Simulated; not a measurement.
# SrTlF3: one candidate of a structure search, part 2 of 3

Aim: relax a trial structure of SrTlF3 and see where it ends.

DFT PBE, scalar-relativistic, plane waves, PAW. Earlier steps stand in the parts before.

## Step 3: Coarse relaxation

input.yaml reads:

```yaml
crystal:
  lattice:
    - [3.11530385, 1.79862151, 2.57032018]
    - [-3.11530385, 1.79862151, 2.57032018]
    - [0.0, -3.59724303, 2.57032018]
  atoms:
    - { symbol: Sr, position: [0.5, 0.5, 0.5] }
    - { symbol: Tl, position: [0.0, 0.0, 0.0] }
    - { symbol: F, position: [0.0, 0.5, 0.5] }
    - { symbol: F, position: [0.5, 0.0, 0.5] }
    - { symbol: F, position: [0.5, 0.5, 0.0] }
basis:
  ecutwfc: 420
kpoints:
  mp_grid: { grid: [6, 6, 6] }
hamiltonian:
  xc: pbe
scf:
  occupations: { method: gaussian, width: 0.1 }
  lower_state_search: "off"
output:
  forces: true
  stress: true
  eigenvalues: true
relax:
  adjacent_minimum: "off"
  f_tol: 0.04
  max_steps: 70
  cell: { stress_tol: 0.4 }
```

Run with:

```sh
$ dft run input.yaml --threads 1 --pin off --max-ram 2560MiB --backend cpu --events-out ev --progress --plain --runs-dir out
```

The program printed:

```text
Warning: RAYON_NUM_THREADS=1 ignored (pool sized by the plan → 1); use --threads N
[... 10 set-up lines as earlier in the session ...]
Crystal: 5 atoms, lattice volume = 86.413 Å³
Basis set: ecut = 420 eV, 1743 PW (Γ), exchange–correlation on 60×60×60 points (8 copies of the dense FFT grid, shifted against one another)
Bands: 27, of which v1, the nominal top of the filled ones, is band 22 counted from 1 (21 counted from 0)
[... 2 set-up lines as earlier in the session ...]
k-points: 32 of 216
[... 10 set-up lines as earlier in the session ...]
SCF iter   1: F=—  HF=-17419.006662 eV  |F-HF|=—  |Δ(HF+E_count)|=         —  Δρ=1.09e-3  dr2=4.66e-4  ethr=1.77e-3  ⟨swp⟩=7.5  Hψ=4845  notcnv=0
preconditioner: auto → Resta (q_TF=auto, 2.438 Å⁻¹)  ε∞=3.9  [insulator: Δε(μ)=4.389 eV  Ē_g=15.277 eV  σ=0.100 eV  W_gap=1.00  n_scr=18 (ndim 8)  ℏωp=25.9 eV  f_vac=0.034  D(μ)=0.00/eV (n_scr^D=0)  ε∞_Penn≈3.9]
SCF iter   2: F=—  HF=-17419.007293 eV  |F-HF|=—  |Δ(HF+E_count)|=   6.30e-4  Δρ=7.39e-4  dr2=3.01e-4  ethr=1.06e-6  ⟨swp⟩=2.9  Hψ=2058  notcnv=0
SCF iter   3: F=—  HF=-17419.007465 eV  |F-HF|=—  |Δ(HF+E_count)|=   1.72e-4  Δρ=7.39e-4  dr2=3.01e-4  ethr=6.85e-7  ⟨swp⟩=2.0  Hψ=1504  notcnv=0  defer=2
SCF iter   4: F=—  HF=-17419.007393 eV  |F-HF|=—  |Δ(HF+E_count)|=   7.14e-5  Δρ=2.05e-4  dr2=2.83e-5  ethr=6.84e-7  ⟨swp⟩=2.0  Hψ=1109  notcnv=0  defer=2
SCF iter   5: F=—  HF=-17419.006321 eV  |F-HF|=—  |Δ(HF+E_count)|=   1.07e-3  Δρ=4.22e-5  dr2=1.29e-6  ethr=6.43e-8  ⟨swp⟩=2.0  Hψ=1536  notcnv=0  defer=1
SCF iter   6: F=—  HF=-17419.006321 eV  |F-HF|=—  |Δ(HF+E_count)|=   5.06e-7  Δρ=1.58e-5  dr2=1.77e-7  ethr=2.93e-9  ⟨swp⟩=2.0  Hψ=1402  notcnv=0  defer=1
SCF iter   7: F=-17419.006321 eV  HF=-17419.006321 eV  |F-HF|=3.91e-8  |Δ(HF+E_count)|=   2.78e-8  Δρ=8.04e-6  dr2=4.82e-8  ethr=2.27e-10  ⟨swp⟩=8.3  Hψ=3945  notcnv=0
SCF 1 converged in 7 iterations: F = -17419.006321 eV  dr2 = 4.82e-8
relax step   1: F+E_penalty+E_count = -17419.00632114 eV  Δ(F+E_penalty+E_count) = +0.000e0 eV  max|allowed force component| = 1.027e-28 eV/Å  Δτ_max = 0.0000 Å  P = +15.948 GPa  Ω = 86.413 Å³  (7 SCF iters, dr2 threshold 1.00e-7 eV, accepted)
Crystal: 5 atoms, lattice volume = 99.643 Å³
Basis set: ecut = 420 eV, 1935 PW (Γ), exchange–correlation on 60×60×60 points (8 copies of the dense FFT grid, shifted against one another)
Initial density: handed on by an earlier stage of this run
Initial wavefunctions: those handed on with the density
iter 1 solved again at ethr=3.57e-4 eV; its pass at ethr=3.10e-3 eV (dr2=1.57e-1 eV) is discarded
SCF iter   1: F=—  HF=-17419.771916 eV  |F-HF|=—  |Δ(HF+E_count)|=         —  Δρ=1.06e-2  dr2=1.60e-1  ethr=3.57e-4  ⟨swp⟩=1.0  Hψ=4861  notcnv=0
preconditioner: auto → Resta (q_TF=auto, 2.381 Å⁻¹)  ε∞=3.6  [insulator: Δε(μ)=4.612 eV  Ē_g=14.834 eV  σ=0.100 eV  W_gap=1.00  n_scr=26 (ndim 8)  ℏωp=24.1 eV  f_vac=0.081  D(μ)=0.00/eV (n_scr^D=0)  ε∞_Penn≈3.6]
SCF iter   2: F=—  HF=-17419.723562 eV  |F-HF|=—  |Δ(HF+E_count)|=   4.84e-2  Δρ=6.64e-3  dr2=4.15e-2  ethr=3.57e-4  ⟨swp⟩=2.9  Hψ=1362  notcnv=0
SCF iter   3: F=—  HF=-17419.710139 eV  |F-HF|=—  |Δ(HF+E_count)|=   1.34e-2  Δρ=2.90e-3  dr2=1.11e-2  ethr=9.43e-5  ⟨swp⟩=2.4  Hψ=1671  notcnv=0
SCF iter   4: F=—  HF=-17419.707678 eV  |F-HF|=—  |Δ(HF+E_count)|=   2.46e-3  Δρ=8.77e-4  dr2=7.89e-4  ethr=2.52e-5  ⟨swp⟩=2.1  Hψ=1497  notcnv=0
SCF iter   5: F=—  HF=-17419.707992 eV  |F-HF|=—  |Δ(HF+E_count)|=   3.13e-4  Δρ=1.61e-4  dr2=3.14e-5  ethr=1.79e-6  ⟨swp⟩=2.0  Hψ=1509  notcnv=0
SCF iter   6: F=—  HF=-17419.708067 eV  |F-HF|=—  |Δ(HF+E_count)|=   7.49e-5  Δρ=4.75e-5  dr2=3.18e-6  ethr=7.14e-8  ⟨swp⟩=2.0  Hψ=1520  notcnv=0
SCF iter   7: F=-17419.708072 eV  HF=-17419.708071 eV  |F-HF|=1.75e-7  |Δ(HF+E_count)|=   4.87e-6  Δρ=1.01e-5  dr2=1.16e-7  ethr=1.14e-9  ⟨swp⟩=11.1  Hψ=4790  notcnv=0
SCF 2 converged in 7 iterations: F = -17419.708072 eV  dr2 = 1.16e-7
relax step   2: F+E_penalty+E_count = -17419.70807161 eV  Δ(F+E_penalty+E_count) = -7.018e-1 eV  max|allowed force component| = 6.690e-29 eV/Å  Δτ_max = 0.0000 Å  P = +2.973 GPa  Ω = 99.643 Å³  energy of the carried Pulay correction = -2.964e-2 eV  (7 SCF iters, dr2 threshold 5.00e-7 eV, accepted)
Crystal: 5 atoms, lattice volume = 103.263 Å³
Basis set: ecut = 420 eV, 2007 PW (Γ), exchange–correlation on 60×60×60 points (8 copies of the dense FFT grid, shifted against one another)
iter 1 solved again at ethr=2.42e-5 eV; its pass at ethr=3.10e-3 eV (dr2=1.07e-2 eV) is discarded
SCF iter   1: F=—  HF=-17419.742396 eV  |F-HF|=—  |Δ(HF+E_count)|=         —  Δρ=2.78e-3  dr2=1.09e-2  ethr=2.42e-5  ⟨swp⟩=1.0  Hψ=4843  notcnv=0
preconditioner: auto → Resta (q_TF=auto, 2.367 Å⁻¹)  ε∞=3.6  [insulator: Δε(μ)=4.476 eV  Ē_g=14.663 eV  σ=0.100 eV  W_gap=1.00  n_scr=26 (ndim 8)  ℏωp=23.7 eV  f_vac=0.066  D(μ)=0.00/eV (n_scr^D=0)  ε∞_Penn≈3.6]
SCF iter   2: F=—  HF=-17419.739253 eV  |F-HF|=—  |Δ(HF+E_count)|=   3.14e-3  Δρ=1.72e-3  dr2=2.49e-3  ethr=2.42e-5  ⟨swp⟩=2.1  Hψ=1172  notcnv=0
SCF iter   3: F=—  HF=-17419.738478 eV  |F-HF|=—  |Δ(HF+E_count)|=   7.76e-4  Δρ=6.51e-4  dr2=7.22e-4  ethr=5.66e-6  ⟨swp⟩=2.2  Hψ=1428  notcnv=0
SCF iter   4: F=—  HF=-17419.738288 eV  |F-HF|=—  |Δ(HF+E_count)|=   1.89e-4  Δρ=1.91e-4  dr2=4.28e-5  ethr=1.64e-6  ⟨swp⟩=2.0  Hψ=1394  notcnv=0
SCF iter   5: F=—  HF=-17419.738605 eV  |F-HF|=—  |Δ(HF+E_count)|=   3.17e-4  Δρ=3.71e-5  dr2=1.65e-6  ethr=9.73e-8  ⟨swp⟩=2.0  Hψ=1568  notcnv=0
SCF iter   6: F=-17419.738607 eV  HF=-17419.738607 eV  |F-HF|=2.93e-7  |Δ(HF+E_count)|=   1.91e-6  Δρ=1.09e-5  dr2=1.88e-7  ethr=1.14e-9  ⟨swp⟩=7.9  Hψ=4428  notcnv=0
SCF 3 converged in 6 iterations: F = -17419.738607 eV  dr2 = 1.88e-7
relax step   3: F+E_penalty+E_count = -17419.73860710 eV  Δ(F+E_penalty+E_count) = -3.054e-2 eV  max|allowed force component| = 2.056e-29 eV/Å  Δτ_max = 0.0000 Å  P = +0.422 GPa  Ω = 103.263 Å³  energy of the carried Pulay correction = -3.704e-2 eV  (6 SCF iters, dr2 threshold 5.00e-7 eV, accepted)
Crystal: 5 atoms, lattice volume = 103.887 Å³
Basis set: ecut = 420 eV, 2031 PW (Γ), exchange–correlation on 60×60×60 points (8 copies of the dense FFT grid, shifted against one another)
iter 1 solved again at ethr=8.92e-7 eV; its pass at ethr=3.10e-3 eV (dr2=3.93e-4 eV) is discarded
SCF iter   1: F=—  HF=-17419.737982 eV  |F-HF|=—  |Δ(HF+E_count)|=         —  Δρ=4.78e-4  dr2=3.17e-4  ethr=8.92e-7  ⟨swp⟩=2.0  Hψ=4526  notcnv=0
preconditioner: auto → Resta (q_TF=auto, 2.364 Å⁻¹)  ε∞=3.6  [insulator: Δε(μ)=4.429 eV  Ē_g=14.625 eV  σ=0.100 eV  W_gap=1.00  n_scr=26 (ndim 8)  ℏωp=23.6 eV  f_vac=0.061  D(μ)=0.00/eV (n_scr^D=0)  ε∞_Penn≈3.6]
SCF iter   2: F=—  HF=-17419.738231 eV  |F-HF|=—  |Δ(HF+E_count)|=   2.49e-4  Δρ=2.93e-4  dr2=7.10e-5  ethr=7.21e-7  ⟨swp⟩=2.2  Hψ=1272  notcnv=0
SCF iter   3: F=—  HF=-17419.738210 eV  |F-HF|=—  |Δ(HF+E_count)|=   2.09e-5  Δρ=1.12e-4  dr2=2.13e-5  ethr=1.61e-7  ⟨swp⟩=2.8  Hψ=1581  notcnv=0
SCF iter   4: F=—  HF=-17419.738205 eV  |F-HF|=—  |Δ(HF+E_count)|=   5.05e-6  Δρ=3.21e-5  dr2=1.25e-6  ethr=4.83e-8  ⟨swp⟩=2.0  Hψ=1390  notcnv=0
SCF iter   5: F=-17419.738205 eV  HF=-17419.738205 eV  |F-HF|=4.23e-8  |Δ(HF+E_count)|=   5.53e-7  Δρ=5.51e-6  dr2=4.70e-8  ethr=1.07e-9  ⟨swp⟩=6.9  Hψ=4101  notcnv=0
SCF 4 converged in 5 iterations: F = -17419.738205 eV  dr2 = 4.70e-8
relax step   4: F+E_penalty+E_count = -17419.73820529 eV  Δ(F+E_penalty+E_count) = +4.018e-4 eV  max|allowed force component| = 1.197e-28 eV/Å  Δτ_max = 0.0000 Å  P = +0.009 GPa  Ω = 103.887 Å³  energy of the carried Pulay correction = -3.828e-2 eV  (5 SCF iters, dr2 threshold 4.71e-7 eV, accepted)
Basis set: ecut = 420 eV, 2031 PW (Γ), exchange–correlation on 64×64×64 points (8 copies of the dense FFT grid, shifted against one another)
Initial wavefunctions: pseudopotential atomic-orbital guess (no wavefunctions were taken with the density)
iter 1 solved again at ethr=4.23e-6 eV; its pass at ethr=3.10e-3 eV (dr2=1.86e-3 eV) is discarded
SCF iter   1: F=—  HF=-17419.864712 eV  |F-HF|=—  |Δ(HF+E_count)|=         —  Δρ=2.94e-3  dr2=1.55e-3  ethr=4.23e-6  ⟨swp⟩=2.5  Hψ=6675  notcnv=0
preconditioner: auto → Resta (q_TF=auto, 2.364 Å⁻¹)  ε∞=3.6  [insulator: Δε(μ)=4.427 eV  Ē_g=14.625 eV  σ=0.100 eV  W_gap=1.00  n_scr=26 (ndim 8)  ℏωp=23.6 eV  f_vac=0.063  D(μ)=0.00/eV (n_scr^D=0)  ε∞_Penn≈3.6]
SCF iter   2: F=—  HF=-17419.867034 eV  |F-HF|=—  |Δ(HF+E_count)|=   2.32e-3  Δρ=1.18e-3  dr2=4.45e-4  ethr=3.53e-6  ⟨swp⟩=2.0  Hψ=1536  notcnv=0
SCF iter   3: F=—  HF=-17419.867720 eV  |F-HF|=—  |Δ(HF+E_count)|=   6.86e-4  Δρ=6.23e-4  dr2=5.46e-5  ethr=1.01e-6  ⟨swp⟩=2.0  Hψ=1127  notcnv=0
SCF iter   4: F=—  HF=-17419.869539 eV  |F-HF|=—  |Δ(HF+E_count)|=   1.82e-3  Δρ=2.39e-5  dr2=2.81e-7  ethr=1.24e-7  ⟨swp⟩=2.0  Hψ=1568  notcnv=0
SCF iter   5: F=—  HF=-17419.869541 eV  |F-HF|=—  |Δ(HF+E_count)|=   1.87e-6  Δρ=5.99e-6  dr2=2.18e-8  ethr=6.40e-10  ⟨swp⟩=2.0  Hψ=1434  notcnv=0
SCF iter   6: F=-17419.869541 eV  HF=-17419.869541 eV  |F-HF|=2.76e-10  |Δ(HF+E_count)|=   2.48e-8  Δρ=9.03e-7  dr2=1.13e-9  ethr=7.27e-12  ⟨swp⟩=5.6  Hψ=3926  notcnv=0
SCF 5 converged in 6 iterations: F = -17419.869541 eV  dr2 = 1.13e-9
relax step   5: F+E_penalty+E_count = -17419.86954102 eV  Δ(F+E_penalty+E_count) = -1.313e-1 eV  max|allowed force component| = 7.092e-29 eV/Å  Δτ_max = 0.0000 Å  P = +2.051 GPa  Ω = 103.887 Å³  stress off target by 2.09e0 GPa  SCF on the basis re-selected at this cell (its energy is not comparable with the rows above)  (6 SCF iters)
basis re-selected at this cell: Δ(F+E_penalty+E_count) = -1.313e-1 eV, ΔP = +2.042 GPa vs the last step (what re-selecting the basis moved, of the pressure what is left beyond the Pulay correction that the steps carried, after the strain that the cell walked since its last selection, with what the two solves' SCF thresholds leave and, on support functions, any second-order correction that the steps lacked; it is no measure of the basis error at this ecutwfc). The dense FFT grid was sized anew with the basis: this SCF ran on 32×32×32 points, the steps before it on 30×30×30, so part of this shift can come from that change (see relax.cell in the input reference). This SCF's stress stands 2.09e0 GPa from its target on what of the cell is left free (relax.cell.stress_tol is 4.00e-1 GPa) and its largest allowed force component is 7.09e-29 eV/Å (relax.f_tol is 4.00e-2 eV/Å): not within both, so this SCF does not close the relaxation
Crystal: 5 atoms, lattice volume = 107.036 Å³
Basis set: ecut = 420 eV, 2103 PW (Γ), exchange–correlation on 64×64×64 points (8 copies of the dense FFT grid, shifted against one another)
iter 1 solved again at ethr=1.86e-5 eV; its pass at ethr=3.10e-3 eV (dr2=8.20e-3 eV) is discarded
SCF iter   1: F=—  HF=-17419.889071 eV  |F-HF|=—  |Δ(HF+E_count)|=         —  Δρ=2.38e-3  dr2=8.40e-3  ethr=1.86e-5  ⟨swp⟩=1.0  Hψ=4708  notcnv=0
preconditioner: auto → Resta (q_TF=auto, 2.353 Å⁻¹)  ε∞=3.6  [insulator: Δε(μ)=4.458 eV  Ē_g=14.542 eV  σ=0.100 eV  W_gap=1.00  n_scr=26 (ndim 8)  ℏωp=23.3 eV  f_vac=0.076  D(μ)=0.00/eV (n_scr^D=0)  ε∞_Penn≈3.6]
SCF iter   2: F=—  HF=-17419.886658 eV  |F-HF|=—  |Δ(HF+E_count)|=   2.41e-3  Δρ=1.42e-3  dr2=1.78e-3  ethr=1.86e-5  ⟨swp⟩=2.0  Hψ=1151  notcnv=0
SCF iter   3: F=—  HF=-17419.886153 eV  |F-HF|=—  |Δ(HF+E_count)|=   5.05e-4  Δρ=5.61e-4  dr2=5.72e-4  ethr=4.05e-6  ⟨swp⟩=2.2  Hψ=1552  notcnv=0
SCF iter   4: F=—  HF=-17419.885989 eV  |F-HF|=—  |Δ(HF+E_count)|=   1.64e-4  Δρ=1.38e-4  dr2=2.60e-5  ethr=1.30e-6  ⟨swp⟩=2.0  Hψ=1374  notcnv=0
SCF iter   5: F=—  HF=-17419.887807 eV  |F-HF|=—  |Δ(HF+E_count)|=   1.82e-3  Δρ=3.46e-5  dr2=1.48e-6  ethr=5.91e-8  ⟨swp⟩=2.0  Hψ=1568  notcnv=0
SCF iter   6: F=-17419.887809 eV  HF=-17419.887809 eV  |F-HF|=1.22e-7  |Δ(HF+E_count)|=   1.51e-6  Δρ=8.14e-6  dr2=1.15e-7  ethr=1.14e-9  ⟨swp⟩=8.0  Hψ=4430  notcnv=0
SCF 6 converged in 6 iterations: F = -17419.887809 eV  dr2 = 1.15e-7
relax step   6: F+E_penalty+E_count = -17419.88780870 eV  Δ(F+E_penalty+E_count) = -1.827e-2 eV  max|allowed force component| = 2.125e-29 eV/Å  Δτ_max = 0.0000 Å  P = +0.616 GPa  Ω = 107.036 Å³  energy of the carried Pulay correction = -7.680e-3 eV  (6 SCF iters, dr2 threshold 5.00e-7 eV, accepted)
Crystal: 5 atoms, lattice volume = 108.745 Å³
iter 1 solved again at ethr=5.31e-6 eV; its pass at ethr=3.10e-3 eV (dr2=2.34e-3 eV) is discarded
SCF iter   1: F=—  HF=-17419.884517 eV  |F-HF|=—  |Δ(HF+E_count)|=         —  Δρ=1.27e-3  dr2=2.42e-3  ethr=5.31e-6  ⟨swp⟩=1.0  Hψ=4720  notcnv=0
preconditioner: auto → Resta (q_TF=auto, 2.346 Å⁻¹)  ε∞=3.5  [insulator: Δε(μ)=4.427 eV  Ē_g=14.481 eV  σ=0.100 eV  W_gap=1.00  n_scr=26 (ndim 8)  ℏωp=23.1 eV  f_vac=0.076  D(μ)=0.00/eV (n_scr^D=0)  ε∞_Penn≈3.5]
SCF iter   2: F=—  HF=-17419.883833 eV  |F-HF|=—  |Δ(HF+E_count)|=   6.85e-4  Δρ=7.60e-4  dr2=5.03e-4  ethr=5.31e-6  ⟨swp⟩=2.0  Hψ=1151  notcnv=0
SCF iter   3: F=—  HF=-17419.883691 eV  |F-HF|=—  |Δ(HF+E_count)|=   1.42e-4  Δρ=2.98e-4  dr2=1.63e-4  ethr=1.14e-6  ⟨swp⟩=2.7  Hψ=1584  notcnv=0
SCF iter   4: F=—  HF=-17419.885587 eV  |F-HF|=—  |Δ(HF+E_count)|=   1.90e-3  Δρ=7.34e-5  dr2=7.63e-6  ethr=3.71e-7  ⟨swp⟩=2.1  Hψ=1495  notcnv=0
SCF iter   5: F=-17419.885590 eV  HF=-17419.885590 eV  |F-HF|=2.30e-7  |Δ(HF+E_count)|=   3.39e-6  Δρ=1.51e-5  dr2=4.32e-7  ethr=1.14e-9  ⟨swp⟩=6.0  Hψ=5079  notcnv=0
SCF 7 converged in 5 iterations: F = -17419.885590 eV  dr2 = 4.32e-7
relax step   7: F+E_penalty+E_count = -17419.88559019 eV  Δ(F+E_penalty+E_count) = +2.219e-3 eV  max|allowed force component| = 1.300e-28 eV/Å  Δτ_max = 0.0000 Å  P = -0.075 GPa  Ω = 108.745 Å³  energy of the carried Pulay correction = -1.275e-2 eV  (5 SCF iters, dr2 threshold 5.00e-7 eV, accepted)
iter 1 solved again at ethr=2.14e-7 eV; its pass at ethr=3.10e-3 eV (dr2=9.43e-5 eV) is discarded
SCF iter   1: F=—  HF=-17419.897105 eV  |F-HF|=—  |Δ(HF+E_count)|=         —  Δρ=4.33e-4  dr2=2.93e-5  ethr=2.14e-7  ⟨swp⟩=3.4  Hψ=7410  notcnv=0
preconditioner: auto → Resta (q_TF=auto, 2.346 Å⁻¹)  ε∞=3.5  [insulator: Δε(μ)=4.399 eV  Ē_g=14.470 eV  σ=0.100 eV  W_gap=1.00  n_scr=26 (ndim 8)  ℏωp=23.1 eV  f_vac=0.074  D(μ)=0.00/eV (n_scr^D=0)  ε∞_Penn≈3.5]
SCF iter   2: F=—  HF=-17419.899258 eV  |F-HF|=—  |Δ(HF+E_count)|=   2.15e-3  Δρ=1.87e-4  dr2=8.83e-6  ethr=6.66e-8  ⟨swp⟩=2.0  Hψ=1568  notcnv=0
SCF iter   3: F=—  HF=-17419.899313 eV  |F-HF|=—  |Δ(HF+E_count)|=   5.56e-5  Δρ=8.70e-5  dr2=1.08e-6  ethr=2.01e-8  ⟨swp⟩=2.0  Hψ=1122  notcnv=0
SCF iter   4: F=—  HF=-17419.899328 eV  |F-HF|=—  |Δ(HF+E_count)|=   1.46e-5  Δρ=3.18e-6  dr2=1.49e-8  ethr=2.45e-9  ⟨swp⟩=2.0  Hψ=1536  notcnv=0
SCF iter   5: F=-17419.899328 eV  HF=-17419.899328 eV  |F-HF|=1.37e-9  |Δ(HF+E_count)|=   1.69e-8  Δρ=1.20e-6  dr2=2.16e-9  ethr=7.27e-12  ⟨swp⟩=6.6  Hψ=3947  notcnv=0
SCF 8 converged in 5 iterations: F = -17419.899328 eV  dr2 = 2.16e-9
relax step   8: F+E_penalty+E_count = -17419.89932786 eV  Δ(F+E_penalty+E_count) = -1.374e-2 eV  max|allowed force component| = 5.974e-29 eV/Å  Δτ_max = 0.0000 Å  P = -0.001 GPa  Ω = 108.745 Å³  stress off target by 1.16e-2 GPa  SCF on the basis re-selected at this cell (its energy is not comparable with the rows above)  (5 SCF iters)
basis re-selected at this cell: Δ(F+E_penalty+E_count) = -1.374e-2 eV, ΔP = +0.074 GPa vs the last step (what re-selecting the basis moved, of the pressure what is left beyond the Pulay correction that the steps carried, after the strain that the cell walked since its last selection, with what the two solves' SCF thresholds leave and, on support functions, any second-order correction that the steps lacked; it is no measure of the basis error at this ecutwfc). This SCF's stress stands 1.16e-2 GPa from its target on what of the cell is left free (relax.cell.stress_tol is 4.00e-1 GPa) and its largest allowed force component is 5.97e-29 eV/Å (relax.f_tol is 4.00e-2 eV/Å): within both
SCF converged after 5 iterations
Free energy (F): -17419.899328 eV
Harris-Foulkes:  -17419.899328 eV  (|F-HF|=1.37e-9)
Internal energy: -17419.899328 eV  (E = F + TS)
E sigma→0 (E₀):  -17419.899328 eV
Fermi energy:    4.192260 eV
--- Per-component energies (eV) ---
  E_band       = -263.257342
  E_kinetic    = 1196.953195
  E_local      = -3640.594201  (includes V_loc(G=0)·N_el)
  E_nonlocal   = 740.602595
  E_hartree    = 1279.873869
  E_xc         = -645.575952
  E_vxc        = -612.960692  (∫ρ·V_xc dr)
  E_paw        = -13457.391537  (= ΣΔE_a)
  E_vpaw       = -507.011670  (= ΣTr[D̂ρ^β])
  E_aug_tail   = 0.006207  (compensation charges beyond the density's cutoff)
  E_ewald      = -2893.773505
  E_smearing   = -0.000000  (= −TS)
  E_closure    = -0.000000  (closes the sum)
  Σ components = -17419.899328   (vs F -17419.899328, Δ=0.00e0)
--- Forces (eV/Å), atoms counted from 1 ---
  atom   1  Sr    -0.00000000     0.00000000    -0.00000000
  atom   2  Tl    -0.00000000     0.00000000    -0.00000000
  atom   3  F     -0.00000000     0.00000000     0.00000000
  atom   4  F     -0.00000000     0.00000000    -0.00000000
  atom   5  F     -0.00000000     0.00000000    -0.00000000
  max |Σ_I F_I| component: 2.06e-28 eV/Å
--- Stress (GPa, compression-positive) ---
        0.004875       0.000000       0.000000
        0.000000       0.004875       0.000000
        0.000000       0.000000      -0.011556
  P = ⅓ Tr σ = -0.0006 GPa (-0.006 kbar)
--- Band table (eV; the first three rows and the last of 32) ---
  k-point 0: bands = ["-27.9808", "-17.1555", "-17.1555", "-17.1450", "-10.2397", "-10.2397", "-10.2392", "-6.6297", "-6.6297", "-6.6103", "-6.6103", "-6.6102", "-0.6557", "1.2025", "1.2025", "1.2025", "1.4714", "1.4714", "1.4722", "1.7631", "1.7633", "1.7633", "9.0031", "9.0038", "9.0038", "11.3886", "11.3886"]
  k-point 1: bands = ["-27.9783", "-17.1989", "-17.1552", "-17.1475", "-10.2376", "-10.2373", "-10.1027", "-6.6313", "-6.6242", "-6.6124", "-6.6124", "-6.6101", "-0.7258", "1.2111", "1.2114", "1.2883", "1.4499", "1.4506", "1.4608", "1.5592", "1.7598", "1.7600", "8.0741", "8.8918", "8.8920", "11.4193", "11.7176"]
  k-point 2: bands = ["-27.9733", "-17.2886", "-17.1545", "-17.1464", "-10.2334", "-10.2331", "-9.8223", "-6.6346", "-6.6166", "-6.6166", "-6.6131", "-6.6097", "-0.8431", "0.8502", "1.2181", "1.2189", "1.4165", "1.4177", "1.4389", "1.7550", "1.7552", "1.7978", "6.8851", "8.7112", "8.7112", "11.4817", "12.4330"]
  k-point 31: bands = ["-27.9509", "-17.3287", "-17.3281", "-17.3281", "-9.6606", "-9.6606", "-9.6593", "-6.6152", "-6.6152", "-6.6151", "-6.5971", "-6.5971", "-0.1018", "0.5295", "0.5295", "0.5295", "0.5636", "0.6226", "0.6226", "1.7639", "1.7643", "1.7643", "7.9690", "7.9716", "7.9716", "13.0089", "13.0101"]
--- Relaxed structure (6 steps of the walk, 6 accepted, 2 SCFs on fresh bases) ---
  F+E_penalty+E_count = -17419.89932786 eV   max|allowed force component| = 5.974e-29 eV/Å   (the final SCF, on the basis selected at the relaxed cell)
  cell:  # Å, volume = 108.7449 Å³
    - [3.3741721480262905, 1.9480791961672084, 2.7572979541196685]
    - [-3.3741721480262905, 1.9480791961672084, 2.7572979541196685]
    - [4.006500175377906e-33, -3.8961583976981413, 2.757297950330103]
  atoms:
    - { symbol: Sr, position: [0.4999999999999999, 0.4999999999999999, 0.49999999999999994] }
    - { symbol: Tl, position: [7.294422993642689e-35, -2.040937087755497e-34, -1.3857747234718907e-34] }
    - { symbol: F, position: [-5.551115123125783e-17, 0.49999999999999994, 0.4999999999999999] }
    - { symbol: F, position: [0.49999999999999994, -5.551115123125783e-17, 0.4999999999999999] }
    - { symbol: F, position: [0.49999999999999994, 0.49999999999999994, 0.0] }
```

Run time: 21 s. Hardware: 1 thread of Intel Xeon 6975P-C (Granite Rapids), shared host; peak memory 0.47 GiB.

The steps of the relaxation:

| step | energy from step 1 (eV/cell) | largest force component (eV/Å) | pressure (GPa) | volume (Å³) |
| --- | --- | --- | --- | --- |
| 1 | 0.0000 | 0.0000 | 15.95 | 86.41 |
| 2 | -0.7018 | 0.0000 | 2.97 | 99.64 |
| 3 | -0.7323 | 0.0000 | 0.42 | 103.26 |
| 4 | -0.7319 | 0.0000 | 0.01 | 103.89 |
| 5 | -0.8632 | 0.0000 | 2.05 | 103.89 |
| 6 | -0.8815 | 0.0000 | 0.62 | 107.04 |
| 7 | -0.8793 | 0.0000 | -0.07 | 108.74 |
| 8 | -0.8930 | 0.0000 | 0.00 | 108.74 |

Step 1 is the start. Steps 5, 8 each repeat the geometry before them on a plane-wave basis chosen anew, so the energy can jump there without any move. The walk judges its steps with a correction for the finite basis (Pulay term) that this column leaves out, so accepted steps can climb here and lower ones be refused.

Lengths and angles in the start's conventional setting:

|  | before | after | change |
| --- | --- | --- | --- |
| a (Å) | 6.231 | 6.748 | +8.3 % |
| b (Å) | 6.231 | 6.748 | +8.3 % |
| c (Å) | 7.711 | 8.272 | +7.3 % |
| volume (Å³/atom) | 17.28 | 21.75 | +25.8 % |
| shortest distance (Å) | 2.211 | 2.387 | +8.0 % |
| space group (0.01 Å) | R-3m | Pm-3m | changed |

The run keeps the 12 symmetry operations of the start, so it could not have lowered the symmetry.

[end of part 2 of 3]
